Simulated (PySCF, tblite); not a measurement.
# C₄H₁₂Ge: bond homolysis, part 2 of 2

tblite 0.8.0 and PySCF 2.14.0. Atoms count from 0. Earlier steps stand in the parts before.

## Step 10: Optimising the geometry with GFN2-xTB

This step treats C₄H₁₁Ge radical, labelled `[CH2][Ge]([CH3])([CH3])[CH3]` (the label fixes atoms and charge, not where charge and spin sit).

Job settings and geometry (Å):

```
{"job": {"kind": "relax", "xc": "GFN2-xTB", "basis": "xTB"}, "charge": 0, "multiplicity": 2}
C     -0.281100    -1.008200    -1.659200
Ge    -0.011800     0.010800    -0.023400
C     -0.073500     1.913300    -0.374500
C     -1.382000    -0.459500     1.284700
C      1.760300    -0.444400     0.734100
H     -0.284200    -2.086700    -1.467900
H      0.482300    -0.763800    -2.406500
H      0.063600     2.517300     0.546900
H     -1.059200     2.181000    -0.808800
H      0.681300     2.208700    -1.090700
H     -2.388600    -0.256400     0.901400
H     -1.343900    -1.553700     1.546200
H     -1.258000     0.096100     2.255100
H      1.840800    -1.517500     0.938200
H      2.549300    -0.170000     0.004000
H      1.945300     0.118900     1.673800
```

What it wrote:

```text
step      E/eV     max force
  0    -434.63331    1.567
  1    -434.76135    1.108
  2    -434.81176    0.778
  3    -434.83877    0.559
  4    -434.88823    0.414
  5    -434.90514    0.365
  6    -434.91378    0.261
  7    -434.91897    0.245
  8    -434.92374    0.166
  9    -434.92690    0.165
 10    -434.92946    0.137
 11    -434.93170    0.115
 12    -434.93382    0.114
 13    -434.93589    0.149
 14    -434.93785    0.141
 15    -434.93943    0.110
 16    -434.94073    0.123
 17    -434.94228    0.133
 18    -434.94468    0.147
 19    -434.94828    0.202
 20    -434.95249    0.194
 21    -434.95601    0.167
 22    -434.95843    0.110
 23    -434.95998    0.102
 24    -434.96079    0.070
 25    -434.96114    0.040
 26    -434.96136    0.052
 27    -434.96154    0.047
 28    -434.96180    0.028
 29    -434.96193    0.029
 30    -434.96208    0.035
 31    -434.96220    0.030
 32    -434.96232    0.021
 33    -434.96241    0.021
 34    -434.96247    0.020
 35    -434.96256    0.031
 36    -434.96270    0.045
 37    -434.96297    0.062
 38    -434.96333    0.070
 39    -434.96365    0.055
 40    -434.96384    0.026
 41    -434.96392    0.022
 42    -434.96398    0.019
 43    -434.96403    0.022
 44    -434.96407    0.017
 45    -434.96410    0.010
 46    -434.96412    0.009
```

The steps of the relaxation: (not every step is listed)

```
step  energy from step 0 (eV)  largest force (eV/Å)
   0                   0.0000                1.5674
   1                  -0.1280                1.1084
   2                  -0.1784                0.7779
   3                  -0.2055                0.5592
   4                  -0.2549                0.4137
   5                  -0.2718                0.3651
   6                  -0.2805                0.2615
   7                  -0.2857                0.2446
   8                  -0.2904                0.1657
  11                  -0.2984                0.1149
  14                  -0.3045                0.1409
  17                  -0.3090                0.1330
  20                  -0.3192                0.1941
  23                  -0.3267                0.1025
  26                  -0.3281                0.0516
  29                  -0.3286                0.0291
  32                  -0.3290                0.0209
  35                  -0.3293                0.0306
  38                  -0.3300                0.0703
  41                  -0.3306                0.0220
  42                  -0.3307                0.0193
  43                  -0.3307                0.0221
  44                  -0.3308                0.0173
  45                  -0.3308                0.0104
  46                  -0.3308                0.0089
```

Close pairs (by a distance rule), those that changed most:

```
  bond  before (Å)  after (Å)  change (Å)
Ge1–C2       1.936      1.988      +0.052
C3–H11       1.126      1.086      -0.040
C3–H12       1.125      1.086      -0.039
Ge1–C3       1.952      1.987      +0.035
C0–Ge1       1.946      1.915      -0.031
C4–H15       1.111      1.085      -0.026
C4–H14       1.109      1.085      -0.024
 C2–H7       1.110      1.086      -0.024
```

The next job starts from the end point, and lists it.

## Step 11: Harmonic vibrations with GFN2-xTB

Job settings and geometry (Å):

```
{"job": {"kind": "ir", "xc": "GFN2-xTB", "basis": "xTB"}, "charge": 0, "multiplicity": 2}
C     -0.155684    -1.048520    -1.611360
Ge     0.042025    -0.026261    -0.004096
C     -0.042360     1.914562    -0.424886
C     -1.370916    -0.535926     1.296262
C      1.817592    -0.389667     0.841962
H     -0.592406    -2.031386    -1.621973
H      0.184854    -0.693666    -2.567953
H      0.110338     2.506802     0.472714
H     -1.007857     2.178262    -0.846174
H      0.725581     2.184667    -1.143823
H     -2.358595    -0.316691     0.901812
H     -1.323103    -1.597828     1.518732
H     -1.248524     0.009600     2.227354
H      1.916300    -1.441112     1.091636
H      2.625656    -0.118949     0.170137
H      1.917677     0.191949     1.752745
```

What it wrote:

```text
mode    cm-1     km/mol
  1      39.7      0.46
  2      97.5      0.00
  3     111.9      0.00
  4     117.9      0.00
  5     149.8      0.28
  6     162.6      0.01
  7     164.8      1.13
  8     170.0      2.62
  9     172.9      4.12
 10     449.7     59.77
 11     522.9      7.82
 12     565.7     77.96
 13     579.7     53.41
 14     637.4     23.20
 15     660.5     15.17
 16     710.2      0.07
 17     744.6     42.97
 18     767.8     88.16
 19     801.5     78.13
 20     801.8     60.35
 21     803.1    131.27
 22    1304.4      7.20
 23    1320.3      0.66
 24    1325.2      0.85
 25    1360.5      1.45
 26    1460.9      0.31
 27    1465.8      0.40
 28    1467.8      0.02
 29    1469.7      0.36
 30    1471.5      0.59
 31    1475.8      0.79
 32    3021.8      8.36
 33    3023.1      8.76
 34    3024.2      4.62
 35    3025.3     19.50
 36    3027.0     11.44
 37    3027.6     40.64
 38    3031.4     55.63
 39    3034.2     46.86
 40    3035.7     52.64
 41    3083.2     22.54
 42    3123.7     38.92
ZPE 339.806  H(298)-E 370.199  G(298)-E 246.540 kJ/mol  S 414.75 J/(mol K)
```

The strongest bands and the atoms that carry them (share of the mass-weighted mode):

```
cm⁻¹  km/mol                                  atoms
 450    59.8              H6 34 %, H5 34 %, C0 25 %
 566    78.0    C4 30 %, Ge1 19 %, C2 16 %, C3 14 %
 580    53.4             C3 34 %, C2 30 %, Ge1 20 %
 768    88.2                      H12 17 %, H7 16 %
 802    78.1   H11 21 %, H9 20 %, H10 16 %, H8 13 %
 802    60.4  H14 21 %, H13 18 %, H10 11 %, C4 10 %
 803   131.3            H7 18 %, H15 14 %, H12 14 %
3031    55.6  H15 40 %, H10 16 %, H8 16 %, H14 10 %
```

## Step 12: Relaxing the molecule at PBE0-D3(BJ)/def2-SVP

This step treats C₄H₁₁Ge radical, labelled `[CH2][Ge]([CH3])([CH3])[CH3]` (the label fixes atoms and charge, not where charge and spin sit).

The job, as its differences from that of step 11:

```diff
@@ -1,2 +1,2 @@
-{"job": {"kind": "ir", "xc": "GFN2-xTB", "basis": "xTB"}, "charge": 0, "multiplicity": 2}
+{"job": {"xc": "PBE0", "basis": "def2-SVP", "d3": "d3bj", "grid": 1, "kind": "geom"}, "charge": 0, "multiplicity": 2}
 C     -0.155684    -1.048520    -1.611360
```

What it wrote:

```text
step   0  E = -2235.17863298  max force = 0.017133
step   1  E = -2235.18141662  max force = 0.003917
step   2  E = -2235.18151614  max force = 0.000625
step   3  E = -2235.18147676  max force = 0.001637
step   4  E = -2235.18151462  max force = 0.000974
step   5  E = -2235.18152508  max force = 0.000305
optimisation converged
```

Run time: 2.6 min. Hardware: 1 thread of Arm Neoverse N1, shared host; peak memory 0.58 GiB.

Relaxation path: (the energy doesn't fall at every step)

```
step  energy from step 0 (eV)  largest force component (eV/Å)
   0                   0.0000                          0.8810
   1                  -0.0757                          0.2014
   2                  -0.0785                          0.0321
   3                  -0.0774                          0.0842
   4                  -0.0784                          0.0501
   5                  -0.0787                          0.0157
```

Close pairs (by a distance rule), those that changed most:

```
  bond  before (Å)  after (Å)  change (Å)
Ge1–C4       2.000      1.962      -0.039
Ge1–C3       1.987      1.956      -0.031
Ge1–C2       1.988      1.957      -0.031
 C0–H6       1.076      1.096      +0.020
 C0–H5       1.076      1.096      +0.020
C4–H15       1.085      1.101      +0.015
C4–H13       1.085      1.100      +0.015
C0–Ge1       1.915      1.930      +0.015
```

The end geometry stands in the next job.

```
                         at the end point                value
rotational constants (GHz, main isotopes)  3.009, 2.957, 2.897
                        dipole moment (D)                 0.16
                                     ⟨S²⟩                0.755
```

## Step 13: Single point (C₄H₁₁Ge radical): M06-2X/def2-TZVP

Geometry: PBE0-D3(BJ)/def2-SVP.

Job settings and geometry (Å):

```
{"job": {"kind": "sp", "xc": "M06-2X", "basis": "def2-TZVP", "grid": 3}, "charge": 0, "multiplicity": 2}
C     -0.221153    -1.011056    -1.604763
Ge     0.053043    -0.012062     0.023384
C     -0.100570     1.900691    -0.361036
C     -1.290132    -0.553804     1.337574
C      1.842086    -0.380393     0.738543
H     -0.678929    -2.006313    -1.615019
H      0.107629    -0.643451    -2.583119
H      0.050033     2.492315     0.554416
H     -1.093248     2.139078    -0.770151
H      0.658820     2.205730    -1.096664
H     -2.303286    -0.344360     0.963830
H     -1.215186    -1.631351     1.547248
H     -1.149800    -0.008476     2.282893
H      1.951974    -1.450379     0.968546
H      2.618696    -0.100870     0.011630
H      2.006740     0.193536     1.663253
```

What it wrote:

```text
coarse grid: 55328 points
cycle   1  E = -2235.9328274431  dE = -5.057e-01  |g| = 3.762e-01  |ddm| = 1.949e+00
cycle   2  E = -2235.9510345117  dE = -1.821e-02  |g| = 3.457e-01  |ddm| = 4.355e-01
cycle   3  E = -2235.9822601141  dE = -3.123e-02  |g| = 2.238e-02  |ddm| = 1.814e-01
cycle   4  E = -2235.9826472135  dE = -3.871e-04  |g| = 1.141e-02  |ddm| = 4.413e-02
cycle   5  E = -2235.9827284443  dE = -8.123e-05  |g| = 3.252e-03  |ddm| = 1.137e-02
cycle   6  E = -2235.9827435238  dE = -1.508e-05  |g| = 8.906e-04  |ddm| = 7.731e-03
cycle   7  E = -2235.9827446139  dE = -1.090e-06  |g| = 4.426e-04  |ddm| = 2.135e-03
final grid: 185000 points
cycle   8  E = -2235.9839721376  dE = -1.202e-05  |g| = 1.230e-03  |ddm| = 1.339e-02
cycle   9  E = -2235.9839724344  dE = -2.967e-07  |g| = 1.117e-03  |ddm| = 1.990e-03
cycle  10  E = -2235.9839730479  dE = -6.135e-07  |g| = 1.122e-04  |ddm| = 7.871e-04
cycle  11  E = -2235.9839730632  dE = -1.536e-08  |g| = 5.060e-05  |ddm| = 2.615e-04
cycle  12  E = -2235.9839730650  dE = -1.783e-09  |g| = 1.770e-05  |ddm| = 6.056e-05
converged SCF energy = -2235.9839730650
```

It took 2.1 min on 1 thread of Arm Neoverse N1, shared host; peak memory 0.97 GiB.

## Step 14: Bond homolysis: M06-2X/def2-TZVP

This step combines the energies above: geometries from PBE0-D3(BJ)/def2-SVP, zero-point and thermal terms from GFN2-xTB.

Job settings and geometry (Å):

```
{"job": {"kind": "bd", "cap": 8, "geom": {"xc": "PBE0", "basis": "def2-SVP", "d3": "d3bj", "grid": 1}, "level": {"xc": "M06-2X", "basis": "def2-TZVP", "grid": 3}}, "charge": 0, "multiplicity": 1}
C     -0.297357    -1.002107    -1.653958
Ge    -0.001023     0.002101    -0.000428
C     -0.090942     1.920949    -0.377707
C     -1.379488    -0.474160     1.305262
C      1.763490    -0.440515     0.722735
H     -1.275125    -0.754143    -2.093776
H     -0.273201    -2.084997    -1.459167
H      0.481860    -0.769609    -2.395492
H      0.052137     2.508235     0.541844
H     -1.068232     2.187805    -0.807556
H      0.690644     2.211391    -1.095971
H     -2.381703    -0.252403     0.908247
H     -1.335442    -1.546979     1.546289
H     -1.246790     0.093775     2.238459
H      1.833354    -1.515631     0.947071
H      2.556784    -0.186886     0.003515
H      1.951685     0.116978     1.652767
```

Output (the driver's rows laid out field by field):

```text
homolysis bond by bond, M06-2X/def2-TZVP // PBE0-D3(BJ)/def2-SVP

row 1
  atoms                   0 1
  elements                C Ge
  length                  1.9571
  fragments               formula CH3, charge 0, multiplicity 2, smiles [CH3], kept yes, pieces 1, point_group D3h, largest_spin C 1.111; formula C3H9Ge, charge 0, multiplicity 2, smiles [CH3][Ge]([CH3])[CH3], kept yes, pieces 1, point_group C3v, largest_spin Ge 0.873
  electronic              348.44
  zero_kelvin             325.67
  enthalpy                330.59
  free_energy             285.98

row 2
  atoms                   0 5
  elements                C H
  length                  1.1004
  fragments               formula C4H11Ge, charge 0, multiplicity 2, smiles [CH2][Ge]([CH3])([CH3])[CH3], kept yes, pieces 1, point_group C1, largest_spin C 1.043; formula H, charge 0, multiplicity 2, smiles [H], kept yes, pieces 1
  electronic              453.45
  zero_kelvin             416.38
  enthalpy                423.24
  free_energy             386.23
```

Wall time 11 min (1 thread of Arm Neoverse N1, shared host).

Some single points behind these values are not shown above.

Dissociation energies (kJ/mol, gas phase, 298 K for the thermal columns):

```
  bond                           fragments  electronic  enthalpy  free energy
C0–Ge1       [CH3] + [CH3][Ge]([CH3])[CH3]       348.4     330.6        286.0
 C0–H5  [CH2][Ge]([CH3])([CH3])[CH3] + [H]       453.4     423.2        386.2
```

## Step 15: Results

The summary covers parts 1 to 2.

| quantity | value |
| --- | --- |
| strongest single infrared mode (GFN2-xTB) | 805 cm⁻¹, 187 km/mol |
| zero-point energy (GFN2-xTB) | 90.1 kcal/mol |
| rotational constants (main isotopes) | 2.88, 2.88, 2.88 GHz |
| bond enthalpy (ΔH), C0–Ge1 (M06-2X/def2-TZVP) | 330.6 kJ/mol |
| bond enthalpy (ΔH), C0–H5 (M06-2X/def2-TZVP) | 423.2 kJ/mol |

What this shows: No mode is imaginary among the 45: a minimum at this level. Unscaled tight-binding wavenumbers are off by several per cent, some by more. Its intensities can rank the bands wrongly. The optimisation took 4 steps and gained 0.075 eV; among the close pairs (by a distance rule), C0–Ge1 changed most, from 1.987 to 1.957 Å (PBE0/def2-SVP). Steps that list no spin-orbit terms leave them out, which matters at and beside the heavy atoms. At M06-2X/def2-TZVP the bond enthalpy (ΔH) runs from 330.6 kJ/mol (C0–Ge1) to 423.2 kJ/mol (C0–H5).
